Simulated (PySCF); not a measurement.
# C₂H₅BrS₂Si: NMR shifts at several levels of theory, part 2 of 2

PySCF 2.14.0. Atoms count from 0.

## Step 9: NMR shieldings: wB97X-D/pcSseg-1

The job: settings as JSON, then the geometry in Å.

```
{"job": {"kind": "nmr", "xc": "wB97X-D", "basis": "pcSseg-1", "pop": false}, "charge": 0, "multiplicity": 1}
Br     3.251701    -0.711448     1.056392
Si     1.795947    -0.568732    -0.628038
S      0.474062     1.102033    -0.522420
C     -0.890259     0.134426     0.228257
C     -1.102603    -1.167394    -0.514388
S      0.413316    -2.199481    -0.532328
H      2.624877    -0.496988    -1.856717
H     -1.785381     0.771439     0.159974
H     -0.670266    -0.044275     1.291652
H     -1.421086    -0.980141    -1.550457
H     -1.870843    -1.777951    -0.014251
```

With the program's defaults for keys left out, this is: GIAO wB97X-D/pcSseg-1 NMR shielding, non-relativistic, gas phase.

What it wrote:

```text
coarse grid: 49096 points
cycle   1  E = -3738.9943821720  dE = -4.226e-01  |g| = 7.692e-01  |ddm| = 3.288e+00
cycle   2  E = -3739.0218242819  dE = -2.744e-02  |g| = 4.513e-01  |ddm| = 9.944e-01
cycle   3  E = -3739.0581044631  dE = -3.628e-02  |g| = 1.017e-01  |ddm| = 5.105e-01
cycle   4  E = -3739.0605694887  dE = -2.465e-03  |g| = 2.210e-02  |ddm| = 1.091e-01
cycle   5  E = -3739.0606615191  dE = -9.203e-05  |g| = 5.373e-03  |ddm| = 2.455e-02
cycle   6  E = -3739.0606717396  dE = -1.022e-05  |g| = 1.876e-03  |ddm| = 1.169e-02
cycle   7  E = -3739.0606730415  dE = -1.302e-06  |g| = 5.171e-04  |ddm| = 3.937e-03
final grid: 97768 points
cycle   8  E = -3739.0607913681  dE = -1.690e-06  |g| = 1.169e-03  |ddm| = 3.510e-03
cycle   9  E = -3739.0607914361  dE = -6.803e-08  |g| = 9.361e-04  |ddm| = 1.667e-03
cycle  10  E = -3739.0607915815  dE = -1.454e-07  |g| = 9.716e-05  |ddm| = 8.569e-04
cycle  11  E = -3739.0607915843  dE = -2.797e-09  |g| = 3.365e-05  |ddm| = 1.492e-04
cycle  12  E = -3739.0607915847  dE = -4.211e-10  |g| = 1.220e-05  |ddm| = 6.793e-05
converged SCF energy = -3739.0607915847

GIAO shielding tensors (ppm)
atom      isotropic    diamagn.    paramagn.     s11        s22        s33       span
  0 Br    2412.448    3124.591    -712.142   2172.294   2293.783   2771.268    598.974
  1 Si     300.513     875.346    -574.833    241.727    315.559    344.253    102.526
  2 S      559.167    1057.892    -498.725    462.850    552.433    662.216    199.366
  3 C      146.062     251.386    -105.324    115.077    155.436    167.674     52.597
  4 C      142.749     249.889    -107.140    107.129    154.797    166.320     59.191
  5 S      565.172    1056.672    -491.500    444.665    532.867    717.983    273.317
  6 H       24.992      25.604      -0.612     19.775     23.371     31.830     12.055
  7 H       28.519      30.335      -1.816     21.894     26.318     37.344     15.450
  8 H       28.805      31.215      -2.410     23.867     26.621     35.927     12.060
  9 H       28.881      29.840      -0.959     22.837     26.675     37.130     14.294
 10 H       28.384      29.136      -0.752     21.778     26.280     37.094     15.316
```

Run time: 28 s. Hardware: 1 thread of Arm Neoverse V2, shared host; peak memory 0.99 GiB.

Key values: δ C3 40.1, Br0 164, Si1 52.4, S2 -68, H6 6.39, H8 2.79 ppm (means over like atoms).

## Step 10: Shielding tensors: LC-wPBE/pcSseg-1

The job, as its differences from that of step 9:

```diff
@@ -1,2 +1,2 @@
-{"job": {"kind": "nmr", "xc": "wB97X-D", "basis": "pcSseg-1", "pop": false}, "charge": 0, "multiplicity": 1}
+{"job": {"kind": "nmr", "xc": "LC-wPBE", "basis": "pcSseg-1", "pop": false}, "charge": 0, "multiplicity": 1}
 Br     3.251701    -0.711448     1.056392
```

Level: GIAO LC-wPBE/pcSseg-1 NMR shielding, non-relativistic, gas phase.

What it wrote:

```text
coarse grid: 49096 points
cycle   1  E = -3738.2269491317  dE = -3.347e-01  |g| = 8.749e-01  |ddm| = 3.305e+00
cycle   2  E = -3738.2745680437  dE = -4.762e-02  |g| = 4.865e-01  |ddm| = 9.668e-01
cycle   3  E = -3738.3102933658  dE = -3.573e-02  |g| = 8.648e-02  |ddm| = 4.490e-01
cycle   4  E = -3738.3120128014  dE = -1.719e-03  |g| = 2.025e-02  |ddm| = 8.917e-02
cycle   5  E = -3738.3121380167  dE = -1.252e-04  |g| = 7.185e-03  |ddm| = 3.318e-02
cycle   6  E = -3738.3121592609  dE = -2.124e-05  |g| = 1.564e-03  |ddm| = 1.610e-02
cycle   7  E = -3738.3121606330  dE = -1.372e-06  |g| = 3.559e-04  |ddm| = 4.611e-03
final grid: 97768 points
cycle   8  E = -3738.3122778464  dE = -1.695e-07  |g| = 3.851e-04  |ddm| = 1.810e-03
cycle   9  E = -3738.3122778697  dE = -2.333e-08  |g| = 3.029e-04  |ddm| = 7.142e-04
cycle  10  E = -3738.3122778934  dE = -2.364e-08  |g| = 3.933e-05  |ddm| = 2.899e-04
cycle  11  E = -3738.3122778945  dE = -1.145e-09  |g| = 1.812e-05  |ddm| = 1.320e-04
cycle  12  E = -3738.3122778947  dE = -1.637e-10  |g| = 3.424e-06  |ddm| = 5.382e-05
converged SCF energy = -3738.3122778947

GIAO shielding tensors (ppm)
atom      isotropic    diamagn.    paramagn.     s11        s22        s33       span
  0 Br    2458.696    3123.886    -665.191   2225.900   2349.001   2801.186    575.285
  1 Si     307.938     875.207    -567.269    252.287    320.923    350.604     98.317
  2 S      585.093    1057.654    -472.562    482.304    577.115    695.858    213.554
  3 C      153.667     251.355     -97.688    124.349    161.921    174.731     50.382
  4 C      150.666     249.680     -99.014    116.990    161.314    173.694     56.705
  5 S      591.123    1056.479    -465.356    471.201    553.253    748.916    277.715
  6 H       25.161      25.505      -0.344     19.947     23.520     32.016     12.069
  7 H       28.606      30.321      -1.715     21.807     26.205     37.806     15.999
  8 H       28.866      31.154      -2.288     23.887     26.596     36.116     12.228
  9 H       28.939      29.755      -0.816     22.892     26.578     37.348     14.456
 10 H       28.488      29.104      -0.617     21.740     26.188     37.535     15.796
```

Wall time 32 s (1 thread of Arm Neoverse V2, shared host); peak memory 0.87 GiB.

This run: δ C3 36.4, Br0 127, Si1 50.6, S2 -95, H6 6.17, H8 2.65 ppm (means over like atoms).

## Step 11: NMR shieldings: PBE0/STO-3G

The job, as its differences from that of step 10:

```diff
@@ -1,2 +1,2 @@
-{"job": {"kind": "nmr", "xc": "LC-wPBE", "basis": "pcSseg-1", "pop": false}, "charge": 0, "multiplicity": 1}
+{"job": {"kind": "nmr", "xc": "PBE0", "basis": "STO-3G", "pop": true}, "charge": 0, "multiplicity": 1}
 Br     3.251701    -0.711448     1.056392
```

Level: GIAO PBE0/STO-3G NMR shielding, non-relativistic, gas phase.

What it wrote:

```text
coarse grid: 49096 points
cycle   1  E = -3697.3262057195  dE = -3.341e+00  |g| = 4.337e-01  |ddm| = 4.320e+00
cycle   2  E = -3697.3640082096  dE = -3.780e-02  |g| = 4.172e-01  |ddm| = 1.922e+00
cycle   3  E = -3697.4375518851  dE = -7.354e-02  |g| = 3.310e-02  |ddm| = 8.611e-01
cycle   4  E = -3697.4380108938  dE = -4.590e-04  |g| = 7.792e-03  |ddm| = 8.452e-02
cycle   5  E = -3697.4380356151  dE = -2.472e-05  |g| = 2.912e-03  |ddm| = 2.156e-02
cycle   6  E = -3697.4380390282  dE = -3.413e-06  |g| = 5.011e-04  |ddm| = 5.879e-03
final grid: 97768 points
cycle   7  E = -3697.4379210049  dE = -4.419e-08  |g| = 4.481e-04  |ddm| = 1.881e-03
cycle   8  E = -3697.4379210120  dE = -7.105e-09  |g| = 4.365e-04  |ddm| = 1.535e-03
cycle   9  E = -3697.4379210808  dE = -6.884e-08  |g| = 2.579e-05  |ddm| = 7.360e-04
cycle  10  E = -3697.4379210812  dE = -3.411e-10  |g| = 3.836e-06  |ddm| = 6.609e-05
converged SCF energy = -3697.4379210812

GIAO shielding tensors (ppm)
atom      isotropic    diamagn.    paramagn.     s11        s22        s33       span
  0 Br    3065.670    3098.478     -32.808   2968.356   3090.426   3138.228    169.872
  1 Si     458.836     870.694    -411.858    363.326    490.060    523.123    159.797
  2 S      781.602    1045.392    -263.790    682.188    703.610    959.008    276.820
  3 C      197.249     248.389     -51.140    166.730    209.650    215.367     48.637
  4 C      197.689     246.160     -48.471    168.126    209.449    215.493     47.368
  5 S      775.274    1043.830    -268.557    655.896    701.545    968.380    312.484
  6 H       29.587      29.798      -0.211     24.411     27.185     37.165     12.753
  7 H       31.127      30.854       0.273     23.872     28.096     41.412     17.540
  8 H       31.561      32.578      -1.017     27.179     28.259     39.244     12.066
  9 H       31.600      30.517       1.082     25.985     28.203     40.611     14.626
 10 H       31.082      29.401       1.681     23.973     28.075     41.198     17.225
```

It took 5.3 s on 1 thread of Arm Neoverse V2, shared host; peak memory 0.48 GiB.

This run: δ C3 37.2, Br0 -225, Si1 58.8, S2 -154, H6 3.02, H8 1.28 ppm (means over like atoms).

## Step 12: NMR shieldings: PBE0/6-31G

The job, as its differences from that of step 11:

```diff
@@ -1,2 +1,2 @@
-{"job": {"kind": "nmr", "xc": "PBE0", "basis": "STO-3G", "pop": true}, "charge": 0, "multiplicity": 1}
+{"job": {"kind": "nmr", "xc": "PBE0", "basis": "6-31G", "pop": true}, "charge": 0, "multiplicity": 1}
 Br     3.251701    -0.711448     1.056392
```

With the program's defaults for keys left out, this is: GIAO PBE0/6-31G NMR shielding, non-relativistic, gas phase.

What it wrote:

```text
coarse grid: 49096 points
cycle   1  E = -3737.9608872137  dE = -2.500e-01  |g| = 3.915e-01  |ddm| = 3.550e+00
cycle   2  E = -3737.9514360795  dE =  9.451e-03  |g| = 4.397e-01  |ddm| = 1.785e+00
cycle   3  E = -3738.0159564680  dE = -6.452e-02  |g| = 1.876e-02  |ddm| = 9.387e-01
cycle   4  E = -3738.0160882882  dE = -1.318e-04  |g| = 6.256e-03  |ddm| = 5.952e-02
cycle   5  E = -3738.0161005813  dE = -1.229e-05  |g| = 2.078e-03  |ddm| = 1.495e-02
cycle   6  E = -3738.0161020372  dE = -1.456e-06  |g| = 6.714e-04  |ddm| = 5.501e-03
final grid: 97768 points
cycle   7  E = -3738.0161476719  dE =  2.725e-08  |g| = 8.135e-04  |ddm| = 2.713e-03
cycle   8  E = -3738.0161475268  dE =  1.451e-07  |g| = 1.066e-03  |ddm| = 2.898e-03
cycle   9  E = -3738.0161478764  dE = -3.496e-07  |g| = 6.714e-05  |ddm| = 1.590e-03
cycle  10  E = -3738.0161478776  dE = -1.159e-09  |g| = 7.371e-06  |ddm| = 1.113e-04
cycle  11  E = -3738.0161478776  dE =  1.819e-12  |g| = 1.975e-06  |ddm| = 1.796e-05
converged SCF energy = -3738.0161478776

GIAO shielding tensors (ppm)
atom      isotropic    diamagn.    paramagn.     s11        s22        s33       span
  0 Br    2520.559    3120.793    -600.234   2307.869   2489.348   2764.460    456.591
  1 Si     342.504     878.124    -535.621    263.209    369.871    394.430    131.221
  2 S      605.189    1055.415    -450.226    517.931    613.003    684.633    166.702
  3 C      161.104     252.087     -90.983    125.040    173.888    184.384     59.343
  4 C      158.701     251.156     -92.455    120.170    172.813    183.120     62.950
  5 S      611.790    1055.378    -443.589    476.299    611.483    747.587    271.288
  6 H       26.675      27.823      -1.148     21.188     24.668     34.168     12.979
  7 H       29.346      30.583      -1.237     22.195     27.039     38.805     16.609
  8 H       29.976      30.033      -0.057     24.601     27.443     37.885     13.284
  9 H       30.032      30.117      -0.085     23.516     27.389     39.191     15.675
 10 H       29.269      29.974      -0.705     22.131     26.960     38.715     16.585
```

Wall time 11 s (1 thread of Arm Neoverse V2, shared host); peak memory 0.65 GiB.

In short: δ C3 39.6, Br0 65, Si1 102.2, S2 -68, H6 5.94, H8 2.99 ppm (means over like atoms).

## Step 13: Comparing the runs: NMR shifts

Shifts (ppm), means over like atoms, with basis size and wall time:

| run | C3 | H6 | H8 | H7 | Br0 | Si1 | S2 | functions | time |
| --- | --- | --- | --- | --- | --- | --- | --- | --- | --- |
| PBE0/pcSseg-1 | 41.6 | 6.56 | 2.91 | 2.79 | 194 | 52.4 | -60 | 172 | 20 s |
| mPW1PW91/pcSseg-1 | 41.7 | 6.51 | 2.90 | 2.79 | 184 | 53.2 | -60 | 172 | 20 s |
| WP04/pcSseg-1 | 45.1 | 5.88 | 2.83 | 2.74 | 108 | 58.0 | -38 | 172 | 20 s |
| B97-2/pcSseg-1 | 41.8 | 6.45 | 2.92 | 2.81 | 172 | 51.2 | -57 | 172 | 20 s |
| BHandHLYP/pcSseg-1 | 39.6 | 6.15 | 2.78 | 2.68 | 132 | 50.6 | -80 | 172 | 20 s |
| CAM-B3LYP/pcSseg-1 | 40.2 | 6.30 | 2.77 | 2.67 | 169 | 54.3 | -62 | 172 | 29 s |
| wB97X-D/pcSseg-1 | 40.1 | 6.39 | 2.79 | 2.68 | 164 | 52.4 | -68 | 172 | 28 s |
| LC-wPBE/pcSseg-1 | 36.4 | 6.17 | 2.65 | 2.55 | 127 | 50.6 | -95 | 172 | 32 s |
| PBE0/STO-3G | 37.2 | 3.02 | 1.28 | 1.24 | -225 | 58.8 | -154 | 60 | 5.3 s |
| PBE0/6-31G | 39.6 | 5.94 | 2.99 | 2.92 | 65 | 102.2 | -68 | 94 | 11 s |

## Step 14: Results

What follows sums up all 2 parts.

```
                                                               quantity                                             value
                                                            point group                                                C1
                                   rotational constants (main isotopes)                              2.12, 0.80, 0.66 GHz
13C shifts against TMS (PBE0/pcSseg-1, means over atoms taken as alike)                                          41.6 ppm
 1H shifts against TMS (PBE0/pcSseg-1, means over atoms taken as alike)                              6.56, 2.91, 2.79 ppm
                                79Br shifts against HBr (PBE0/pcSseg-1)                                           194 ppm
                                29Si shifts against TMS (PBE0/pcSseg-1)                                          52.4 ppm
33S shifts against CS2 (PBE0/pcSseg-1, means over atoms taken as alike)                                           -60 ppm
                                              range of the shift of Br0                                   -225 to 194 ppm
                                          property runs in this session  10, of which 0 failed and 1 gave unsound results
```

In words: Single values in the summary come from the first run of each kind that ended normally (PBE0/pcSseg-1), which need not be the best level. The optimisation took 12 steps and gained 0.088 eV; among the close pairs (by a distance rule), S2–C3 changed most, from 1.784 to 1.833 Å. At PBE0/pcSseg-1: The widest tensor belongs to Br0: span 587 ppm, with a paramagnetic part of -733 ppm. Across the 10 runs the shift of Br0 moves most, between -225 (PBE0/STO-3G) and 194 ppm (PBE0/pcSseg-1). A minimal basis is unusable for shieldings, so that end is no result. Spin-orbit coupling is left out, which matters for shieldings and couplings at and beside the heavy atoms.
